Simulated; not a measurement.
**4 H2O + 1 H2CO in a periodic box: molecular dynamics**

Purpose: to see how the packed molecules move, order and perhaps react. The start is relaxed first. Runs: 300 steps of 0.5 fs under a Langevin thermostat at 350 K; 200 steps of 0.5 fs under a Nosé-Hoover thermostat at 350 K. The molecules were packed at random to 1.041 g/cm³.

All numbers below are computed with an electronic-structure code (DFT PBE+D3(BJ), plane waves, PAW, scalar-relativistic, no spin polarisation).

### 1 The system as given

The cell holds 16 atoms (CH10O5): a = 5.461 Å, b = 5.461 Å, c = 5.461 Å, α = 90.00°, β = 90.00°, γ = 90.00°.

As a file:

```xyz
16
Lattice="5.4614 0.0000 0.0000 0.0000 5.4614 0.0000 0.0000 0.0000 5.4614" Properties=species:S:1:pos:R:3 pbc="T T T"
O     3.8455    4.7328    5.3611
H     3.4444    5.2430    4.6421
H     4.2529    3.9769    4.9130
O     0.6872   -0.1111    3.3427
H     0.2808    0.7511    3.1703
H     0.8620   -0.4685    2.4596
O     5.2416    2.7968    3.5071
H     4.6760    2.0463    3.7415
H     4.6760    3.3512    2.9495
O     2.2472    1.1522    0.3870
H     2.6946    1.9886    0.1911
H     1.9183    0.8552   -0.4743
O     0.7658    1.7633    1.8305
C     0.9449    2.9697    1.7950
H     0.1937    3.6632    1.3792
H     1.8687    3.4380    2.1765
```

### 2 Preparing the start

input.yaml reads:

```yaml
crystal:
  lattice:
    - [5.461438, 0.0, 0.0]
    - [0.0, 5.461438, 0.0]
    - [0.0, 0.0, 5.461438]
  atoms:
    - { symbol: O, position: [0.7041136, 0.8665869, 0.9816227] }
    - { symbol: H, position: [0.6306689, 0.9600123, 0.8499822] }
    - { symbol: H, position: [0.7787093, 0.7281823, 0.8995781] }
    - { symbol: O, position: [0.1258299, -0.0203363, 0.612051] }
    - { symbol: H, position: [0.0514223, 0.1375202, 0.5804841] }
    - { symbol: H, position: [0.1578365, -0.0857839, 0.4503604] }
    - { symbol: O, position: [0.9597451, 0.5121022, 0.6421534] }
    - { symbol: H, position: [0.8561931, 0.3746754, 0.6850775] }
    - { symbol: H, position: [0.8561862, 0.6136129, 0.5400613] }
    - { symbol: O, position: [0.4114684, 0.2109712, 0.0708525] }
    - { symbol: H, position: [0.4933955, 0.3641183, 0.0349975] }
    - { symbol: H, position: [0.3512413, 0.1565883, -0.0868398] }
    - { symbol: O, position: [0.1402204, 0.3228601, 0.3351734] }
    - { symbol: C, position: [0.1730198, 0.5437488, 0.3286632] }
    - { symbol: H, position: [0.0354606, 0.6707381, 0.2525299] }
    - { symbol: H, position: [0.3421683, 0.6294986, 0.3985264] }
basis:
  ecutwfc: 420.0
kpoints:
  mp_grid: { grid: [1, 1, 1] }
hamiltonian:
  xc: pbe
  dispersion: d3bj
scf:
  occupations: { method: fermi_dirac, width: 0.02 }
  lower_state_search: "off"
relax:
  f_tol: 0.3
  max_steps: 15
  adjacent_minimum: "off"
output:
  write_density: true
  write_potential: true
  elf: true
  volumetric_format: npy
```

On the command line:

```sh
> dft run input.yaml --threads 1 --pin off --max-ram 3072MiB --backend cpu --events-out ev --progress --plain --runs-dir out
```

Standard output (excerpt; [...] marks lines left out):

```text
Warning: RAYON_NUM_THREADS=1 ignored (pool sized by the plan → 1); use --threads N
[...]
Pseudopotentials: kind: paw
Pseudopotential: O, paw, valence charge 6, recommended cutoff 420 eV (normal), O.paw
Pseudopotential: H, paw, valence charge 1, recommended cutoff 420 eV (normal), H.paw
Pseudopotential: C, paw, valence charge 4, recommended cutoff 420 eV (normal), C.paw
Functional definition: PBE
[...]
Crystal: 16 atoms, lattice volume = 162.900 Å³
Basis set: ecut = 420 eV, 3191 PW (Γ), exchange–correlation on 80×80×80 points (8 copies of the dense FFT grid, shifted against one another)
Bands: 38, of which v1, the nominal top of the filled ones, is band 22 counted from 1 (21 counted from 0)
Symmetry: 1 space group operations
Space group: P1 (ITA 1), of the structure as read, at distance tolerance 5.5e-5 Å
k-points: 1
[...]
SCF iter   1: F=—  HF=-3243.903564 eV  |F-HF|=—  |Δ(HF+E_count)|=         —  Δρ=9.75e-3  dr2=1.41e-1  ethr=1.77e-3  ⟨swp⟩=6.0  Hψ=188  notcnv=0  defer=1
[...]
relax step   1: F+E_penalty+E_count = -3243.86457831 eV  Δ(F+E_penalty+E_count) = +0.000e0 eV  max|allowed force component| = 3.561e0 eV/Å  Δτ_max = 0.0000 Å  (6 SCF iters, dr2 threshold 1.00e-4 eV, accepted)
[...]
relax step   4: F+E_penalty+E_count = -3246.17525162 eV  Δ(F+E_penalty+E_count) = -4.865e-1 eV  max|allowed force component| = 1.698e0 eV/Å  Δτ_max = 0.1950 Å  (7 SCF iters, dr2 threshold 1.00e-4 eV, accepted)
[...]
relax step   5: F+E_penalty+E_count = -3246.69784441 eV  Δ(F+E_penalty+E_count) = -5.226e-1 eV  max|allowed force component| = 1.306e0 eV/Å  Δτ_max = 0.1950 Å  (7 SCF iters, dr2 threshold 1.00e-4 eV, accepted)
[...]
```

### 3 The log goes on: start relaxed

The log, continued:

```text
relax step   6: F+E_penalty+E_count = -3247.10855231 eV  Δ(F+E_penalty+E_count) = -4.107e-1 eV  max|allowed force component| = 8.937e-1 eV/Å  Δτ_max = 0.2000 Å  (7 SCF iters, dr2 threshold 1.00e-4 eV, accepted)
preconditioner: auto → Resta (q_TF=auto, 2.194 Å⁻¹)  ε∞=2.3  [insulator: Δε(μ)=3.407 eV  Ē_g=17.209 eV  σ=0.020 eV  W_gap=1.00  n_scr=26 (ndim 8)  ℏωp=19.3 eV  f_vac=0.251  D(μ)=0.00/eV (n_scr^D=0)  ε∞_Penn≈2.3]
relax step   7: F+E_penalty+E_count = -3247.41501373 eV  Δ(F+E_penalty+E_count) = -3.065e-1 eV  max|allowed force component| = 1.541e0 eV/Å  Δτ_max = 0.1976 Å  (6 SCF iters, dr2 threshold 1.00e-4 eV, accepted)
preconditioner: auto → Resta (q_TF=auto, 2.194 Å⁻¹)  ε∞=2.2  [insulator: Δε(μ)=3.505 eV  Ē_g=17.265 eV  σ=0.020 eV  W_gap=1.00  n_scr=26 (ndim 8)  ℏωp=19.3 eV  f_vac=0.251  D(μ)=0.00/eV (n_scr^D=0)  ε∞_Penn≈2.2]
relax step   8: F+E_penalty+E_count = -3247.62789930 eV  Δ(F+E_penalty+E_count) = -2.129e-1 eV  max|allowed force component| = 1.058e0 eV/Å  Δτ_max = 0.2000 Å  (7 SCF iters, dr2 threshold 1.00e-4 eV, accepted)
preconditioner: auto → Resta (q_TF=auto, 2.194 Å⁻¹)  ε∞=2.2  [insulator: Δε(μ)=3.703 eV  Ē_g=17.275 eV  σ=0.020 eV  W_gap=1.00  n_scr=26 (ndim 8)  ℏωp=19.3 eV  f_vac=0.249  D(μ)=0.00/eV (n_scr^D=0)  ε∞_Penn≈2.2]
relax step   9: F+E_penalty+E_count = -3247.80588571 eV  Δ(F+E_penalty+E_count) = -1.780e-1 eV  max|allowed force component| = 7.981e-1 eV/Å  Δτ_max = 0.2000 Å  (7 SCF iters, dr2 threshold 1.00e-4 eV, accepted)
preconditioner: auto → Resta (q_TF=auto, 2.194 Å⁻¹)  ε∞=2.3  [insulator: Δε(μ)=3.877 eV  Ē_g=17.225 eV  σ=0.020 eV  W_gap=1.00  n_scr=26 (ndim 8)  ℏωp=19.3 eV  f_vac=0.245  D(μ)=0.00/eV (n_scr^D=0)  ε∞_Penn≈2.3]
relax step  10: F+E_penalty+E_count = -3247.95981096 eV  Δ(F+E_penalty+E_count) = -1.539e-1 eV  max|allowed force component| = 9.552e-1 eV/Å  Δτ_max = 0.1959 Å  (6 SCF iters, dr2 threshold 1.00e-4 eV, accepted)
preconditioner: auto → Resta (q_TF=auto, 2.194 Å⁻¹)  ε∞=2.2  [insulator: Δε(μ)=3.943 eV  Ē_g=17.323 eV  σ=0.020 eV  W_gap=1.00  n_scr=26 (ndim 8)  ℏωp=19.3 eV  f_vac=0.246  D(μ)=0.00/eV (n_scr^D=0)  ε∞_Penn≈2.2]
relax step  11: F+E_penalty+E_count = -3248.11782759 eV  Δ(F+E_penalty+E_count) = -1.580e-1 eV  max|allowed force component| = 9.302e-1 eV/Å  Δτ_max = 0.1952 Å  (7 SCF iters, dr2 threshold 1.00e-4 eV, accepted)
preconditioner: auto → Resta (q_TF=auto, 2.194 Å⁻¹)  ε∞=2.2  [insulator: Δε(μ)=4.055 eV  Ē_g=17.371 eV  σ=0.020 eV  W_gap=1.00  n_scr=26 (ndim 8)  ℏωp=19.3 eV  f_vac=0.251  D(μ)=0.00/eV (n_scr^D=0)  ε∞_Penn≈2.2]
relax step  12: F+E_penalty+E_count = -3248.23808825 eV  Δ(F+E_penalty+E_count) = -1.203e-1 eV  max|allowed force component| = 4.526e-1 eV/Å  Δτ_max = 0.2000 Å  (6 SCF iters, dr2 threshold 1.00e-4 eV, accepted)
preconditioner: auto → Resta (q_TF=auto, 2.194 Å⁻¹)  ε∞=2.2  [insulator: Δε(μ)=4.076 eV  Ē_g=17.406 eV  σ=0.020 eV  W_gap=1.00  n_scr=26 (ndim 8)  ℏωp=19.3 eV  f_vac=0.254  D(μ)=0.00/eV (n_scr^D=0)  ε∞_Penn≈2.2]
relax step  13: F+E_penalty+E_count = -3248.25912745 eV  Δ(F+E_penalty+E_count) = -2.104e-2 eV  max|allowed force component| = 9.778e-1 eV/Å  Δτ_max = 0.1950 Å  (9 SCF iters, accepted)
preconditioner: auto → Resta (q_TF=auto, 2.194 Å⁻¹)  ε∞=2.2  [insulator: Δε(μ)=4.083 eV  Ē_g=17.441 eV  σ=0.020 eV  W_gap=1.00  n_scr=26 (ndim 8)  ℏωp=19.3 eV  f_vac=0.256  D(μ)=0.00/eV (n_scr^D=0)  ε∞_Penn≈2.2]
relax step  14: F+E_penalty+E_count = -3248.36178738 eV  Δ(F+E_penalty+E_count) = -1.027e-1 eV  max|allowed force component| = 3.638e-1 eV/Å  Δτ_max = 0.2000 Å  (6 SCF iters, dr2 threshold 1.00e-4 eV, accepted)
preconditioner: auto → Resta (q_TF=auto, 2.194 Å⁻¹)  ε∞=2.2  [insulator: Δε(μ)=4.137 eV  Ē_g=17.469 eV  σ=0.020 eV  W_gap=1.00  n_scr=26 (ndim 8)  ℏωp=19.3 eV  f_vac=0.260  D(μ)=0.00/eV (n_scr^D=0)  ε∞_Penn≈2.2]
relax step  15: F+E_penalty+E_count = -3248.39991291 eV  Δ(F+E_penalty+E_count) = -3.813e-2 eV  max|allowed force component| = 1.328e-1 eV/Å  Δτ_max = 0.2000 Å  (9 SCF iters, accepted)
NSCF: frozen V_eff on 1 k-points
the band table was solved once a step of the walk had ended and its energy, with any forces and stress, was formed, with the checks that follow a solve (219 applications of the Hamiltonian). They found nothing against the state; the energy, forces and stress were not computed again (output.eigenvalues in the input reference)
Free energy (F): -3248.399913 eV
[...]
Harris-Foulkes:  -3248.399913 eV  (|F-HF|=1.82e-9)
Internal energy: -3248.399913 eV  (E = F + TS)
E sigma→0 (E₀):  -3248.399913 eV
Fermi energy:    -0.152339 eV
--- Per-component energies (eV) ---
  E_band       = -412.365610
  E_kinetic    = 1099.791255
  E_local      = -3312.918303  (includes V_loc(G=0)·N_el)
  E_nonlocal   = 285.502661
  E_hartree    = 1174.333928
  E_xc         = -501.459842
  E_vxc        = -638.745706  (∫ρ·V_xc dr)
  E_paw        = -897.348033  (= ΣΔE_a)
  E_vpaw       = -194.663323  (= ΣTr[D̂ρ^β])
  E_aug_tail   = 0.000301  (compensation charges beyond the density's cutoff)
  E_ewald      = -1095.695943
  E_disp       = -0.605937  (pairwise vdW)
  E_smearing   = -0.000000  (= −TS)
  E_closure    = -0.000000  (closes the sum)
  Σ components = -3248.399913   (vs F -3248.399913, Δ=0.00e0)
--- Forces (eV/Å), atoms counted from 1 ---
  atom   1  O     -0.01626393     0.00510160    -0.02494126
  atom   2  H      0.01959202    -0.03185122     0.02223874
  atom   3  H     -0.04203371     0.01351918     0.04584971
  atom   4  O      0.00190342     0.01926791     0.07688640
  atom   5  H      0.02807238    -0.00202502     0.01037890
  atom   6  H      0.00059710     0.04919054    -0.10924671
  atom   7  O     -0.02443132    -0.04128902    -0.00642653
  atom   8  H      0.02240303     0.02474309     0.03204093
  atom   9  H      0.04638811     0.01722718    -0.00617920
  atom  10  O     -0.02953753    -0.03786701    -0.00819269
  atom  11  H     -0.00151701    -0.00109162    -0.03895261
  atom  12  H      0.01370937     0.00965306     0.03278169
  atom  13  O      0.03697668    -0.02534863     0.03714660
  atom  14  C      0.00572889     0.06378402     0.07922053
  atom  15  H     -0.00345680    -0.01727056    -0.00981686
  atom  16  H     -0.05811657    -0.04573658    -0.13283683
  max |Σ_I F_I| component: 4.92e-5 eV/Å
--- Band table (eV) ---
  k-point 0: bands = ["-22.4755", "-21.2082", "-20.5912", "-20.5168", "-20.3439", "-11.4213", "-8.8741", "-8.7012", "-8.3164", "-8.1075", "-7.7503", "-7.1188", "-6.3272", "-5.5270", "-5.3728", "-5.1638", "-4.3605", "-3.2656", "-3.0322", "-2.8550", "-2.6493", "-2.2041", "1.8994", "2.9105", "5.9434", "6.6300", "7.1019", "7.5307", "8.3282", "8.6589", "9.0671", "9.4807", "9.7246", "9.8279", "9.9666", "10.5824", "10.7264", "10.8853"]
--- Relaxed structure (15 steps of the walk, 15 accepted, 0 SCFs on fresh bases) ---
  F+E_penalty+E_count = -3248.39991291 eV   max|allowed force component| = 1.328e-1 eV/Å
  atoms:
    - { symbol: O, position: [0.7091756644020133, 0.7378086071193913, 1.1588895047953174] }
    - { symbol: H, position: [0.6490745214831408, 0.8867958236730719, 1.0750511376220278] }
    - { symbol: H, position: [0.7639689658571048, 0.6391128366879585, 1.017658059366212] }
    - { symbol: O, position: [0.14730569850102698, 0.09270527651046764, 0.5759211254582718] }
    - { symbol: H, position: [0.03125665851991749, 0.21926286419889401, 0.6357616167343992] }
    - { symbol: H, position: [0.18835309827341537, 0.15638983596309416, 0.4137348799068318] }
    - { symbol: O, position: [0.8194000659566005, 0.4657383084773503, 0.703428766171651] }
    - { symbol: H, position: [0.6915139085880889, 0.3416511898639572, 0.7482368448817228] }
    - { symbol: H, position: [0.7600492337689196, 0.5525328951317575, 0.559198991466548] }
    - { symbol: O, position: [0.5166755830523105, 0.1301481288361503, -0.11673184536274103] }
    - { symbol: H, position: [0.4257885654051317, 0.23314132338200266, -0.000859361378317121] }
    - { symbol: H, position: [0.38448436465495284, 0.09556174897517845, -0.2419576161195267] }
    - { symbol: O, position: [0.21554571706550088, 0.41368510564537414, 0.16060411767223134] }
    - { symbol: C, position: [0.24952997595663257, 0.6107243371562583, 0.26220294765561225] }
    - { symbol: H, position: [0.22708463084179, 0.786484391862292, 0.1615802138816327] }
    - { symbol: H, position: [0.2884725476734535, 0.6233527265168008, 0.4625544172481266] }
```

Wall time 18 s (1 thread of Arm Neoverse V1, shared host); peak memory 0.31 GiB.

Step by step:

```csv
step,energy from step 1 (eV/cell),largest force component (eV/Å)
1,0.0000,3.5613
2,-1.0976,1.7815
3,-1.8241,1.8898
4,-2.3107,1.6982
5,-2.8333,1.3057
6,-3.2440,0.8937
7,-3.5504,1.5407
8,-3.7633,1.0576
9,-3.9413,0.7981
10,-4.0952,0.9552
11,-4.2532,0.9302
12,-4.3735,0.4526
13,-4.3945,0.9778
14,-4.4972,0.3638
15,-4.5353,0.1328
```

Step 1 is the start.


### 4 Run 1

300 steps of 0.5 fs under a Langevin thermostat at 350 K, from the relaxed start.

input.yaml reads:

```yaml
crystal:
  lattice:
    - [5.461438, 0.0, 0.0]
    - [0.0, 5.461438, 0.0]
    - [0.0, 0.0, 5.461438]
  atoms:
    - { symbol: O, position: [0.70917566, 0.73780861, 1.1588895] }
    - { symbol: H, position: [0.64907452, 0.88679582, 1.07505114] }
    - { symbol: H, position: [0.76396897, 0.63911284, 1.01765806] }
    - { symbol: O, position: [0.1473057, 0.09270528, 0.57592113] }
    - { symbol: H, position: [0.03125666, 0.21926286, 0.63576162] }
    - { symbol: H, position: [0.1883531, 0.15638984, 0.41373488] }
    - { symbol: O, position: [0.81940007, 0.46573831, 0.70342877] }
    - { symbol: H, position: [0.69151391, 0.34165119, 0.74823684] }
    - { symbol: H, position: [0.76004923, 0.5525329, 0.55919899] }
    - { symbol: O, position: [0.51667558, 0.13014813, -0.11673185] }
    - { symbol: H, position: [0.42578857, 0.23314132, -0.00085936] }
    - { symbol: H, position: [0.38448436, 0.09556175, -0.24195762] }
    - { symbol: O, position: [0.21554572, 0.41368511, 0.16060412] }
    - { symbol: C, position: [0.24952998, 0.61072434, 0.26220295] }
    - { symbol: H, position: [0.22708463, 0.78648439, 0.16158021] }
    - { symbol: H, position: [0.28847255, 0.62335273, 0.46255442] }
basis:
  ecutwfc: 420.0
kpoints:
  mp_grid: { grid: [1, 1, 1] }
hamiltonian:
  xc: pbe
  dispersion: d3bj
scf:
  occupations: { method: fermi_dirac, width: 0.02 }
  lower_state_search: "off"
md:
  timestep: 0.5
  n_steps: 300
  ensemble: nvt_langevin
  temperature: 350.0
  initial_velocities: maxwell_boltzmann
  seed: 962264
  friction: 0.02
```

On the command line:

```sh
> dft run input.yaml --threads 1 --pin off --max-ram 3072MiB --backend cpu --events-out ev --progress --plain --runs-dir out
```

Standard output (excerpt; [...] marks lines left out):

```text
Warning: md: disabling space-group detection — thermal motion breaks the input geometry's symmetry, so no spatial operation reduces the k-mesh or symmetrises the density; time reversal is kept, so that k and −k are solved as one point where they differ and the mesh holds both, and exact [...]
Warning: RAYON_NUM_THREADS=1 ignored (pool sized by the plan → 1); use --threads N
[...]
[... 3 set-up lines as earlier in the session ...]
[...]
md step     3: t =     1.50 fs  T =   231.8 K  F+E_penalty+E_count = -3248.17638543 eV  E_kin = 0.479467 eV  (8 SCF iters)
[...]
md step     6: t =     3.00 fs  T =   205.4 K  F+E_penalty+E_count = -3248.12161267 eV  E_kin = 0.424760 eV  (6 SCF iters)
[...]
md step     9: t =     4.50 fs  T =   256.9 K  F+E_penalty+E_count = -3248.22368124 eV  E_kin = 0.531387 eV  (6 SCF iters)
[...]
md step    11: t =     5.50 fs  T =   198.6 K  F+E_penalty+E_count = -3248.13578433 eV  E_kin = 0.410794 eV  (6 SCF iters)
md step    12: t =     6.00 fs  T =   171.9 K  F+E_penalty+E_count = -3248.07327323 eV  E_kin = 0.355482 eV  (6 SCF iters)
```

### 5 More of the same log: dynamics from the start

The log, continued (excerpt; [...] marks lines left out):

```text
md step    13: t =     6.50 fs  T =   148.3 K  F+E_penalty+E_count = -3248.02100286 eV  E_kin = 0.306657 eV  (6 SCF iters)
[...]
md step    29: t =    14.50 fs  T =   230.7 K  F+E_penalty+E_count = -3248.04485450 eV  E_kin = 0.477120 eV  (6 SCF iters)
[...]
md step    45: t =    22.50 fs  T =   240.7 K  F+E_penalty+E_count = -3247.94364737 eV  E_kin = 0.497708 eV  (6 SCF iters)
[...]
  atom   3  H     -0.07775449    -0.05789468    -0.89969976
  atom   4  O     -0.89730059     0.27540577     0.22278466
  atom   5  H      0.67765704    -0.52380044     0.32111831
  atom   6  H      0.31836175    -0.07808887    -0.26770864
  atom   7  O     -0.92553887    -0.27012479     1.42719289
  atom   8  H      0.57688270     0.04283453    -1.12497517
[...]
--- MD trajectory: 300 steps, t = 0.0 → 150.0 fs ---
  final state: T = 329.6 K   F+E_penalty+E_count = -3247.59295073 eV   E_kin = 0.681716 eV
```

Wall time 3.9 min (1 thread of Arm Neoverse V1, shared host); peak memory 0.3 GiB.

### 6 The trajectory

One step in 12; energies are changes from step 0; msd is the mean square displacement from the start, the centre of mass held:

```csv
time (fs),T (K),potential energy change (meV/atom),msd H (Å²),msd O (Å²),msd C (Å²)
0.0,328,0.0,0.000,0.000,0.000
6.0,172,20.4,0.016,0.001,0.001
12.0,178,29.2,0.032,0.002,0.002
18.0,227,27.6,0.040,0.004,0.003
24.0,190,33.7,0.036,0.005,0.005
30.0,261,25.1,0.027,0.007,0.003
36.0,285,23.1,0.025,0.008,0.001
42.0,297,21.9,0.033,0.010,0.004
48.0,275,34.7,0.047,0.014,0.004
54.0,313,28.7,0.044,0.018,0.001
60.0,303,33.7,0.063,0.022,0.002
66.0,257,49.8,0.087,0.028,0.004
72.0,332,37.1,0.074,0.035,0.003
78.0,352,34.8,0.057,0.039,0.009
84.0,380,35.5,0.035,0.045,0.026
90.0,277,41.4,0.044,0.052,0.050
96.0,276,46.4,0.065,0.057,0.063
102.0,290,42.5,0.076,0.063,0.077
108.0,272,50.6,0.086,0.069,0.074
114.0,409,36.9,0.090,0.077,0.072
120.0,357,39.9,0.126,0.082,0.077
126.0,322,41.0,0.143,0.089,0.083
132.0,388,38.1,0.170,0.092,0.081
138.0,350,56.5,0.200,0.103,0.085
144.0,322,49.6,0.192,0.115,0.092
150.0,330,50.4,0.151,0.127,0.102
```

time (fs), T (K) and a bar:
```
      0.0        328 ######################
      6.5        148 
     13.0        244 ############
     19.5        222 #########
     26.0        213 ########
     32.5        302 ###################
     39.0        272 ###############
     45.5        221 #########
     52.0        316 #####################
     58.5        354 #########################
     65.0        221 #########
     71.5        316 #####################
     78.5        346 ########################
     85.0        394 ##############################
     91.5        296 ##################
     98.0        307 ###################
    104.5        301 ###################
    111.0        359 ##########################
    117.5        304 ###################
    124.0        316 ####################
    130.5        351 #########################
    137.0        369 ###########################
    143.5        317 #####################
    150.0        330 ######################
```

Pair distribution over the second half of the run:

```
r (Å)  g H–H  g O–H  g O–O
 0.68   0.00   0.00   0.00
 0.84   0.00   1.32   0.00
 1.00   0.00  11.44   0.00
 1.16   0.00   0.45   0.00
 1.32   0.03   0.00   0.00
 1.48   1.53   0.13   0.00
 1.64   1.36   1.01   0.00
 1.80   0.31   1.56   0.00
 1.96   0.67   0.85   0.00
 2.12   1.33   0.63   0.00
 2.28   1.46   0.09   0.00
 2.44   1.15   0.14   0.00
 2.60   0.71   0.56   2.58
```

First peaks of g(r) (not always the tallest), and, where a minimum follows, the mean number of second-named atoms round a first-named one up to the next minimum:

| pair | peak (Å) | height | minimum (Å) | neighbours |
| --- | --- | --- | --- | --- |
| H–H | 1.56 | 2.2 | 1.80 | 0.8 |
| O–H | 1.00 | 11.4 | 1.24 | 1.6 |

Maxima of the velocity power spectrum (cm⁻¹, relative height; resolution about 440 cm⁻¹): 560 (100), 1110 (59), 1670 (48), 2840 (27), 3560 (57).

[end of part 1 of 2]
